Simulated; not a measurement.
# Mg2As: one candidate structure, part 3 of 3

Where does Mg2As go from the start given, anatase type (I4_1/amd, No. 141)?

DFT PBE, scalar-relativistic, plane waves, PAW. The steps go on from the part before.

## 4. Full relaxation

The input, input.yaml:

```yaml
crystal:
  lattice:
    - [-2.5592096295, 2.5592096295, 6.4455968255]
    - [2.5592096295, -2.5592096295, 6.4455968255]
    - [2.5592096295, 2.5592096295, -6.4455968255]
  atoms:
    - { symbol: Mg, position: [0.2096204805, 0.2096204805, 0.0] }
    - { symbol: Mg, position: [0.9596204805, 0.4596204805, 0.5] }
    - { symbol: Mg, position: [0.5403795195, 0.0403795195, 0.5] }
    - { symbol: Mg, position: [0.7903795195, 0.7903795195, 0.0] }
    - { symbol: As, position: [0.0, 0.0, 0.0] }
    - { symbol: As, position: [0.75, 0.25, 0.5] }
basis:
  ecutwfc: 420
kpoints:
  mp_grid: { grid: [10, 10, 10] }
hamiltonian:
  xc: pbe
scf:
  occupations: { method: gaussian, width: 0.1 }
output:
  forces: true
  stress: true
  eigenvalues: true
  write_density: true
  write_potential: true
  elf: true
  volumetric_format: npy
relax:
  adjacent_minimum: "off"
  f_tol: 0.01
  max_steps: 80
  cell: { stress_tol: 0.05 }
```

Command:

```bash
> dft run input.yaml --threads 1 --pin off --max-ram 2560MiB --backend cpu --events-out ev --progress --plain --runs-dir out
```

Output:

```text
Warning: RAYON_NUM_THREADS=1 ignored (pool sized by the plan → 1); use --threads N
Engine: dft, aarch64-unknown-linux-gnu
Pseudopotentials: kind: paw
Pseudopotential: Mg, paw, valence charge 10, recommended cutoff 420 eV (normal), Mg.paw
Pseudopotential: As, paw, valence charge 15, recommended cutoff 420 eV (normal), As.paw
Functional definition: PBE
  parameter kappa = 0.804
  parameter beta = 0.06672455060314922
  exchange = pbe_x(kappa = kappa, mu = beta*pi^2/3)
  correlation = pbe_c(beta = beta)
Crystal: 6 atoms, lattice volume = 168.863 Å³
Basis set: ecut = 420 eV, 3309 PW (Γ), exchange–correlation on 100×100×100 points (8 copies of the dense FFT grid, shifted against one another)
Bands: 42, of which v1, the nominal top of the filled ones, is band 35 counted from 1 (34 counted from 0)
Symmetry: 16 space group operations
Space group: I41/amd (ITA 141), of the structure as read, at distance tolerance 5.5e-5 Å
k-points: 102 of 1000
Non-local potential: Mg, projectors of the file, l = 0: 3, l = 1: 2, l = 2: 1
Non-local potential: As, projectors of the file, l = 0: 2, l = 1: 2, l = 2: 3, l = 3: 1
PAW form: soft (Blöchl's): semilocal exchange-correlation on the pseudo side does not see the compensation charge
PAW one-centre angular grid: Mg, 110 points (default); XC on 64 Gauss nodes
PAW one-centre angular grid: As, 590 points (default); XC on 64 Gauss nodes
Initial density: superposition of atomic densities (neutral atoms: chi_scale 0, normalization atom), corrected by the library's trained network
Initial wavefunctions: pseudopotential atomic-orbital guess
Functional: x = pbe(κ = 0.804, μ = 0.2195149727645171), c = pbe(β = 0.06672455060314922)
SCF iter   1: F=—  HF=-17408.649141 eV  |F-HF|=—  |Δ(HF+E_count)|=         —  Δρ=1.89e-3  dr2=1.55e-2  ethr=1.77e-3  ⟨swp⟩=7.0  Hψ=19148  notcnv=0  defer=2
preconditioner: auto → Kerker (q_TF=auto, 2.356 Å⁻¹)  [metal: Δε(μ)=0.010 eV  Ē_g=7.245 eV  σ=0.100 eV  W_gap=0.06  n_scr=32 (ndim 8)  ℏωp=12.1 eV  f_vac=0.002  D(μ)=3.60/eV (n_scr^D=24)]
SCF iter   2: F=—  HF=-17408.647493 eV  |F-HF|=—  |Δ(HF+E_count)|=   1.65e-3  Δρ=1.34e-3  dr2=9.26e-3  ethr=2.21e-5  ⟨swp⟩=1.1  Hψ=5142  notcnv=0  defer=2
SCF iter   3: F=—  HF=-17408.645326 eV  |F-HF|=—  |Δ(HF+E_count)|=   2.17e-3  Δρ=4.11e-4  dr2=1.13e-3  ethr=1.32e-5  ⟨swp⟩=2.0  Hψ=5052  notcnv=0  defer=2
SCF iter   4: F=—  HF=-17408.645070 eV  |F-HF|=—  |Δ(HF+E_count)|=   2.57e-4  Δρ=1.35e-4  dr2=7.61e-5  ethr=1.61e-6  ⟨swp⟩=2.0  Hψ=5024  notcnv=0  defer=2
SCF iter   5: F=—  HF=-17408.645000 eV  |F-HF|=—  |Δ(HF+E_count)|=   6.96e-5  Δρ=6.15e-5  dr2=1.24e-5  ethr=1.09e-7  ⟨swp⟩=2.0  Hψ=6092  notcnv=0  defer=2
SCF iter   6: F=—  HF=-17408.644999 eV  |F-HF|=—  |Δ(HF+E_count)|=   9.96e-7  Δρ=2.79e-5  dr2=2.00e-6  ethr=1.77e-8  ⟨swp⟩=2.0  Hψ=6093  notcnv=0  defer=2
SCF iter   7: F=—  HF=-17408.644999 eV  |F-HF|=—  |Δ(HF+E_count)|=   3.32e-7  Δρ=1.17e-5  dr2=3.37e-7  ethr=2.86e-9  ⟨swp⟩=3.0  Hψ=8519  notcnv=0  defer=2
SCF iter   8: F=-17408.644999 eV  HF=-17408.644999 eV  |F-HF|=1.18e-8  |Δ(HF+E_count)|=   5.58e-8  Δρ=3.59e-6  dr2=2.72e-8  ethr=1.43e-10  ⟨swp⟩=13.8  Hψ=30705  notcnv=0
SCF 1 converged in 8 iterations: F = -17408.644999 eV  dr2 = 2.72e-8
relax step   1: F+E_penalty+E_count = -17408.64499950 eV  Δ(F+E_penalty+E_count) = +0.000e0 eV  max|allowed force component| = 1.340e-3 eV/Å  Δτ_max = 0.0000 Å  P = +0.132 GPa  Ω = 168.863 Å³  (8 SCF iters, dr2 threshold 1.00e-7 eV, accepted)
Crystal: 6 atoms, lattice volume = 169.478 Å³
Basis set: ecut = 420 eV, 3325 PW (Γ), exchange–correlation on 100×100×100 points (8 copies of the dense FFT grid, shifted against one another)
Initial density: handed on by an earlier stage of this run
Initial wavefunctions: those handed on with the density
iter 1 solved again at ethr=2.82e-8 eV; its pass at ethr=3.10e-3 eV (dr2=1.98e-5 eV) is discarded
SCF iter   1: F=—  HF=-17408.645285 eV  |F-HF|=—  |Δ(HF+E_count)|=         —  Δρ=9.47e-5  dr2=1.96e-5  ethr=2.82e-8  ⟨swp⟩=3.0  Hψ=19110  notcnv=0
preconditioner: auto → LDOS  [metal: Δε(μ)=0.004 eV  Ē_g=7.204 eV  σ=0.100 eV  W_gap=0.02  n_scr=32 (ndim 8)  ℏωp=12.1 eV  f_vac=0.013  D(μ)=3.61/eV (n_scr^D=24)  β→1.0]
SCF iter   2: F=—  HF=-17408.645265 eV  |F-HF|=—  |Δ(HF+E_count)|=   1.98e-5  Δρ=3.43e-5  dr2=3.46e-6  ethr=2.79e-8  ⟨swp⟩=2.0  Hψ=7651  notcnv=0
SCF iter   3: F=—  HF=-17408.645264 eV  |F-HF|=—  |Δ(HF+E_count)|=   1.01e-6  Δρ=1.34e-5  dr2=2.32e-7  ethr=4.94e-9  ⟨swp⟩=2.0  Hψ=7884  notcnv=0
SCF iter   4: F=-17408.645264 eV  HF=-17408.645264 eV  |F-HF|=3.62e-8  |Δ(HF+E_count)|=   1.15e-7  Δρ=2.82e-6  dr2=2.60e-8  ethr=9.20e-11  ⟨swp⟩=10.3  Hψ=31948  notcnv=0
SCF 2 converged in 4 iterations: F = -17408.645264 eV  dr2 = 2.60e-8
relax step   2: F+E_penalty+E_count = -17408.64526387 eV  Δ(F+E_penalty+E_count) = -2.644e-4 eV  max|allowed force component| = 3.143e-3 eV/Å  Δτ_max = 0.0006 Å  P = +0.007 GPa  Ω = 169.478 Å³  energy of the carried Pulay correction = -2.872e-5 eV  (4 SCF iters, dr2 threshold 6.44e-8 eV, accepted)
Initial wavefunctions: pseudopotential atomic-orbital guess (no wavefunctions were taken with the density)
iter 1 solved again at ethr=7.04e-9 eV; its pass at ethr=3.10e-3 eV (dr2=4.93e-6 eV) is discarded
SCF iter   1: F=—  HF=-17408.645306 eV  |F-HF|=—  |Δ(HF+E_count)|=         —  Δρ=1.06e-5  dr2=2.93e-8  ethr=7.04e-9  ⟨swp⟩=4.0  Hψ=31323  notcnv=0
SCF iter   2: F=—  HF=-17408.645293 eV  |F-HF|=—  |Δ(HF+E_count)|=   1.28e-5  Δρ=2.24e-6  dr2=9.35e-9  ethr=4.19e-11  ⟨swp⟩=2.2  Hψ=8033  notcnv=0
SCF iter   3: F=—  HF=-17408.645293 eV  |F-HF|=—  |Δ(HF+E_count)|=   4.63e-8  Δρ=1.16e-6  dr2=2.41e-9  ethr=1.34e-11  ⟨swp⟩=2.0  Hψ=6265  notcnv=0
SCF iter   4: F=—  HF=-17408.645293 eV  |F-HF|=—  |Δ(HF+E_count)|=   2.40e-8  Δρ=2.39e-7  dr2=1.89e-10  ethr=3.44e-12  ⟨swp⟩=2.0  Hψ=6252  notcnv=0
SCF iter   5: F=-17408.645293 eV  HF=-17408.645293 eV  |F-HF|=1.46e-11  |Δ(HF+E_count)|=  7.64e-11  Δρ=7.05e-8  dr2=6.33e-12  ethr=1.00e-12  ⟨swp⟩=6.8  Hψ=19962  notcnv=0
SCF 3 converged in 5 iterations: F = -17408.645293 eV  dr2 = 6.33e-12
relax step   3: F+E_penalty+E_count = -17408.64529301 eV  Δ(F+E_penalty+E_count) = -2.914e-5 eV  max|allowed force component| = 3.141e-3 eV/Å  Δτ_max = 0.0000 Å  P = +0.007 GPa  Ω = 169.478 Å³  stress off target by 1.82e-2 GPa  SCF on the basis re-selected at this cell (its energy is not comparable with the rows above)  (5 SCF iters)
basis re-selected at this cell: Δ(F+E_penalty+E_count) = -2.914e-5 eV, ΔP = -0.000 GPa vs the last step (what re-selecting the basis moved, of the pressure what is left beyond the Pulay correction that the steps carried, after the strain that the cell walked since its last selection, with what the two solves' SCF thresholds leave and, on support functions, any second-order correction that the steps lacked; it is no measure of the basis error at this ecutwfc). This SCF's stress stands 1.82e-2 GPa from its target on what of the cell is left free (relax.cell.stress_tol is 5.00e-2 GPa) and its largest allowed force component is 3.14e-3 eV/Å (relax.f_tol is 1.00e-2 eV/Å): within both
SCF converged after 5 iterations
Free energy (F): -17408.645293 eV
Harris-Foulkes:  -17408.645293 eV  (|F-HF|=1.46e-11)
Internal energy: -17408.627257 eV  (E = F + TS)
E sigma→0 (E₀):  -17408.636275 eV
Entropy (-TS):   -0.018036 eV (-3.006 meV/atom)
Fermi energy:    5.485156 eV
--- Per-component energies (eV) ---
  E_band       = -2083.711035
  E_kinetic    = 507.771324
  E_local      = -11975.186688  (includes V_loc(G=0)·N_el)
  E_nonlocal   = -959.121007
  E_hartree    = 5149.973494
  E_xc         = -272.636000
  E_vxc        = -305.880855  (∫ρ·V_xc dr)
  E_paw        = -4841.451515  (= ΣΔE_a)
  E_vpaw       = 348.759088  (= ΣTr[D̂ρ^β])
  E_aug_tail   = 0.000003  (compensation charges beyond the density's cutoff)
  E_ewald      = -5017.976867
  E_smearing   = -0.018036  (= −TS)
  E_closure    = 0.000000  (closes the sum)
  Σ components = -17408.645293   (vs F -17408.645293, Δ=0.00e0)
--- Forces (eV/Å), atoms counted from 1 ---
  atom   1  Mg    -0.00000000     0.00000000    -0.00314101
  atom   2  Mg    -0.00000000     0.00000000    -0.00314101
  atom   3  Mg    -0.00000000    -0.00000000     0.00314101
  atom   4  Mg     0.00000000     0.00000000     0.00314101
  atom   5  As     0.00000000    -0.00000000     0.00000000
  atom   6  As    -0.00000000     0.00000000     0.00000000
  max |Σ_I F_I| component: 1.39e-17 eV/Å
--- Stress (GPa, compression-positive) ---
        0.018177       0.000000      -0.000000
        0.000000       0.018177      -0.000000
        0.000000       0.000000      -0.013867
  P = ⅓ Tr σ = 0.0075 GPa (0.075 kbar)
--- Band table (eV; the first three rows and the last of 102) ---
  k-point 0: bands = ["-71.5093", "-71.5092", "-71.5089", "-71.5088", "-38.2942", "-38.2942", "-38.2935", "-38.2935", "-38.2655", "-38.2649", "-38.2623", "-38.2614", "-38.2377", "-38.2377", "-38.2327", "-38.2327", "-30.1047", "-30.1045", "-30.0889", "-30.0888", "-30.0594", "-30.0594", "-30.0593", "-30.0591", "-30.0589", "-30.0589", "-6.4008", "-5.4875", "0.4262", "2.0316", "2.0316", "2.4316", "2.4316", "3.5040", "3.6058", "4.8098", "6.2766", "7.1817", "9.2584", "9.2584", "9.2782", "9.5126"]
  k-point 1: bands = ["-71.5093", "-71.5092", "-71.5089", "-71.5088", "-38.2943", "-38.2941", "-38.2936", "-38.2934", "-38.2654", "-38.2648", "-38.2624", "-38.2615", "-38.2377", "-38.2375", "-38.2330", "-38.2328", "-30.1046", "-30.1045", "-30.0889", "-30.0888", "-30.0595", "-30.0594", "-30.0592", "-30.0591", "-30.0589", "-30.0589", "-6.3621", "-5.4905", "0.4502", "1.8056", "1.8948", "2.0392", "2.3402", "3.6424", "4.2044", "5.1520", "6.5495", "7.2539", "7.9941", "8.5244", "9.3896", "9.3914"]
  k-point 2: bands = ["-71.5093", "-71.5092", "-71.5089", "-71.5088", "-38.2945", "-38.2939", "-38.2938", "-38.2932", "-38.2652", "-38.2647", "-38.2627", "-38.2618", "-38.2377", "-38.2369", "-38.2337", "-38.2328", "-30.1044", "-30.1042", "-30.0889", "-30.0887", "-30.0596", "-30.0594", "-30.0591", "-30.0590", "-30.0590", "-30.0589", "-6.2532", "-5.5055", "0.4928", "1.3728", "1.5412", "1.6419", "2.2059", "3.7764", "5.2765", "5.8700", "6.7774", "7.1730", "7.4649", "7.5151", "9.2621", "9.4310"]
  k-point 101: bands = ["-71.5093", "-71.5093", "-71.5088", "-71.5088", "-38.2942", "-38.2942", "-38.2935", "-38.2935", "-38.2652", "-38.2652", "-38.2619", "-38.2619", "-38.2377", "-38.2377", "-38.2327", "-38.2327", "-30.1046", "-30.1046", "-30.0888", "-30.0888", "-30.0595", "-30.0595", "-30.0592", "-30.0592", "-30.0588", "-30.0588", "-5.9960", "-5.9960", "1.6333", "1.6333", "1.6502", "1.6502", "3.0524", "3.0524", "4.7003", "4.7003", "6.7150", "6.7150", "7.9052", "7.9052", "8.9327", "8.9327"]
--- Relaxed structure (2 steps of the walk, 2 accepted, 1 SCFs on fresh bases) ---
  F+E_penalty+E_count = -17408.64529301 eV   max|allowed force component| = 3.141e-3 eV/Å   (the final SCF, on the basis selected at the relaxed cell)
  cell:  # Å, volume = 169.4778 Å³
    - [-2.562743907918871, 2.562743907918871, 6.451226424636689]
    - [2.562743907918871, -2.562743907918871, 6.451226424636689]
    - [2.562743907918871, 2.562743907918871, -6.451226424636689]
  atoms:
    - { symbol: Mg, position: [0.2095770829390825, 0.2095770829390825, -2.4071992084259235e-36] }
    - { symbol: Mg, position: [0.9595770829390824, 0.45957708293908245, 0.5] }
    - { symbol: Mg, position: [0.5404229170609173, 0.04042291706091746, 0.49999999999999994] }
    - { symbol: Mg, position: [0.7904229170609172, 0.7904229170609172, -1.1401414725957965e-35] }
    - { symbol: As, position: [-1.4017349127859933e-21, -1.4017349127859256e-21, 5.193370109307544e-35] }
    - { symbol: As, position: [0.75, 0.2499999999999999, 0.5000000000000001] }
```

Wall time 2.5 min (1 thread of Arm Neoverse V1, shared host); peak memory 0.78 GiB.

Step by step:

| step | energy from step 1 (eV/cell) | largest force component (eV/Å) | pressure (GPa) | volume (Å³) |
| --- | --- | --- | --- | --- |
| 1 | 0.0000 | 0.0013 | 0.13 | 168.86 |
| 2 | -0.0003 | 0.0031 | 0.01 | 169.48 |
| 3 | -0.0003 | 0.0031 | 0.01 | 169.48 |

Step 1 is the start. Step 3 repeats the geometry before it on a plane-wave basis chosen anew for that cell, so its energy need not be comparable with the rows above.

Lengths and angles in the start's conventional setting:

|  | before | after | change |
| --- | --- | --- | --- |
| a (Å) | 5.118 | 5.125 | +0.1 % |
| b (Å) | 5.118 | 5.125 | +0.1 % |
| c (Å) | 12.891 | 12.902 | +0.1 % |
| volume (Å³/atom) | 28.14 | 28.25 | +0.4 % |
| shortest distance (Å) | 2.612 | 2.615 | +0.1 % |
| space group (0.01 Å) | I4_1/amd | I4_1/amd | same |

The run keeps the 16 symmetry operations of the start, so it could not have lowered the symmetry.

The maps below are laid out on this run's own conventional cell (a, b, c = 5.125, 5.125, 12.902 Å).

Density in a lattice plane of the grid's cell (edges 5.13 and 12.90 Å, at 0.000 of the third edge), which holds Mg and As.

Ten even steps from ' ' (0.02 e/Å³) to '@' (33.84 e/Å³):
```
        ..%%..      
                    
                    
%%..              ..
..      ..@@..      
                    
                    
                    
        ..%%..      
          ..        
                    
                    
                    
                    
..                  
%%..              ..
                    
                    
                    
@@..      ..      ..
```
Columns run along the first of these edges and rows up along the second, over one cell in 10 and 20 even steps from the bottom left corner. Atoms in the plane (fractional): Mg at (0.00, 0.21), Mg at (0.50, 0.96), Mg at (0.50, 0.54), Mg at (0.00, 0.79), As at (0.00, 0.00), As at (0.50, 0.75).

ELF in the same plane.

Values, 12 rows by 6 columns:
```
0.76 0.68 0.07 0.36 0.07 0.68
0.36 0.07 0.68 0.76 0.68 0.07
0.44 0.15 0.67 0.28 0.67 0.15
0.17 0.28 0.67 0.76 0.67 0.28
0.24 0.19 0.04 0.36 0.04 0.19
0.55 0.47 0.04 0.44 0.04 0.47
0.24 0.20 0.18 0.17 0.18 0.20
0.17 0.18 0.20 0.24 0.20 0.18
0.44 0.04 0.47 0.55 0.47 0.04
0.36 0.04 0.19 0.24 0.19 0.04
0.76 0.67 0.28 0.17 0.28 0.67
0.32 0.67 0.16 0.44 0.16 0.67
```
Columns run along the first of these edges and rows up along the second, over one cell in 6 and 12 even steps from the bottom left corner. Atoms in the plane (fractional): Mg at (0.00, 0.21), Mg at (0.50, 0.96), Mg at (0.50, 0.54), Mg at (0.00, 0.79), As at (0.00, 0.00), As at (0.50, 0.75).

Both are smooth fields of the valence electrons: close to the nuclei they are not physical.

The highest ELF values outside the cores: 0.79 on the As–Mg line, 1.2 Å from As; 0.55 between the atoms, 2.6 Å from Mg.

## 5. Variant: dispersion d3bj, occupations.method fermi_dirac, occupations.width 0.2

The input, input.yaml:

```yaml
crystal:
  lattice:
    - [-2.5627439079, 2.5627439079, 6.4512264246]
    - [2.5627439079, -2.5627439079, 6.4512264246]
    - [2.5627439079, 2.5627439079, -6.4512264246]
  atoms:
    - { symbol: Mg, position: [0.2095770829, 0.2095770829, 0.0] }
    - { symbol: Mg, position: [0.9595770829, 0.4595770829, 0.5] }
    - { symbol: Mg, position: [0.5404229171, 0.0404229171, 0.5] }
    - { symbol: Mg, position: [0.7904229171, 0.7904229171, 0.0] }
    - { symbol: As, position: [0.0, 0.0, 0.0] }
    - { symbol: As, position: [0.75, 0.25, 0.5] }
basis:
  ecutwfc: 420
kpoints:
  mp_grid: { grid: [10, 10, 10] }
hamiltonian:
  xc: pbe
  dispersion: d3bj
scf:
  occupations: { method: fermi_dirac, width: 0.2 }
output:
  forces: true
  eigenvalues: true
  stress: true
```

Command:

```bash
> dft run input.yaml --threads 1 --pin off --max-ram 2560MiB --backend cpu --events-out ev --progress --plain --runs-dir out
```

Output (excerpt; [...] marks lines left out):

```text
Warning: RAYON_NUM_THREADS=1 ignored (pool sized by the plan → 1); use --threads N
[...]
band count auto-derived: 44 (N_el = 70.0; filled up to band 35; 42 by the electrons, moments and atoms)
[...]
[... 4 set-up lines as earlier in the session ...]
[...]
  atom   3  Mg     0.00000000     0.00000000    -0.01434301
  atom   4  Mg    -0.00000000     0.00000000    -0.01434301
  atom   5  As    -0.00000000    -0.00000000     0.00000000
  atom   6  As     0.00000000    -0.00000000    -0.00000000
[...]
--- Stress (GPa, compression-positive) ---
       -1.304553       0.000000      -0.000000
        0.000000      -1.304553       0.000000
       -0.000000       0.000000      -1.483762
  P = ⅓ Tr σ = -1.3643 GPa (-13.643 kbar)
--- Band table (eV; the first three rows and the last of 102) ---
[...]
```

It took 45 s on 1 thread of Arm Neoverse V1, shared host; peak memory 0.71 GiB.

```csv
run,ending,energy change,pressure (GPa),gap (eV),force (eV/Å),cycles,time
step 4,converged,0,0.0,0.00,0.00,-,2.5 min
variant,converged,-249.2 meV/atom (σ→0) (offset of the dispersion model),-1.4,0.00,0.01,8,45 s
```

Changing the dispersion term and smearing moves the energy by -249.2 meV/atom (σ→0 values), and the pressure goes from 0.0 to -1.4 GPa.

## 6. Results

The summary covers parts 1 to 3. Changes of volume or cell count from the first structure of part 1.

Formation energies count from the elements, computed with the same settings in runs not shown here.

```
                          quantity                                                                       value
               cell (conventional)  a = 5.125 Å, b = 5.125 Å, c = 12.902 Å, α = 90.00°, β = 90.00°, γ = 90.00°
                       space group                                                          I4_1/amd (No. 141)
                            volume                                                               28.25 Å³/atom
                   gap on the mesh                                                                none (metal)
formation energy from the elements                                                              -0.193 eV/atom
```

The space group stayed I4_1/amd, and from the first guess the volume went from 21.84 to 28.25 Å³/atom. With -0.19 eV/atom it lies under the elements, which doesn't yet make it stable against other compounds of them.
